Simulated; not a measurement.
# SiC: response properties

Program: an electronic-structure code. Level of theory: DFT PBE, scalar-relativistic, plane waves, PAW. These are calculated values, not measurements.

## (1) The structure to begin with

It takes space group Pm-3m (No. 221, cubic). Conventional cell: a = 2.638 Å, b = 2.638 Å, c = 2.638 Å, α = 90.00°, β = 90.00°, γ = 90.00°. C (site symmetry m-3m) is surrounded by 8 Si at 2.28 Å. Si (site symmetry m-3m) has 8 C at 2.28 Å as nearest neighbours.

As a file:

```cif
data_structure
_symmetry_space_group_name_H-M 'Pm-3m'
_symmetry_Int_Tables_number 221
_cell_length_a 2.6382
_cell_length_b 2.6382
_cell_length_c 2.6382
_cell_angle_alpha 90.000
_cell_angle_beta 90.000
_cell_angle_gamma 90.000
_cell_volume 18.36
loop_
_atom_site_label
_atom_site_type_symbol
_atom_site_symmetry_multiplicity
_atom_site_Wyckoff_symbol
_atom_site_fract_x
_atom_site_fract_y
_atom_site_fract_z
_atom_site_occupancy
C1 C 1 a 0.00000 0.00000 0.00000 1
Si1 Si 1 b 0.50000 0.50000 0.50000 1
```

This is a trial structure built by rule; it need not be a known or stable form of this composition.

This is a trial structure, the caesium chloride prototype, and another one may lie lower.

## (2) Single point at 1.000 V0

The input, input.yaml:

```yaml
crystal:
  lattice:
    - [2.6382, 0.0, 0.0]
    - [0.0, 2.6382, 0.0]
    - [0.0, 0.0, 2.6382]
  atoms:
    - { symbol: C, position: [0.0, 0.0, 0.0] }
    - { symbol: Si, position: [0.5, 0.5, 0.5] }
basis:
  ecutwfc: 420
kpoints:
  mp_grid: { grid: [16, 16, 16] }
hamiltonian:
  xc: pbe
scf:
  occupations: { method: fermi_dirac, width: 0.15 }
output:
  forces: true
  stress: true
  eigenvalues: true
```

Command:

```sh
dft run input.yaml --threads 1 --pin off --max-ram 1228MiB --backend cpu --events-out ev --progress --plain --runs-dir out
```

Q: Estimate wall time and peak memory on 1 thread of an Arm CPU, shared host.

About 4 s, with a peak of 0.29 GiB.
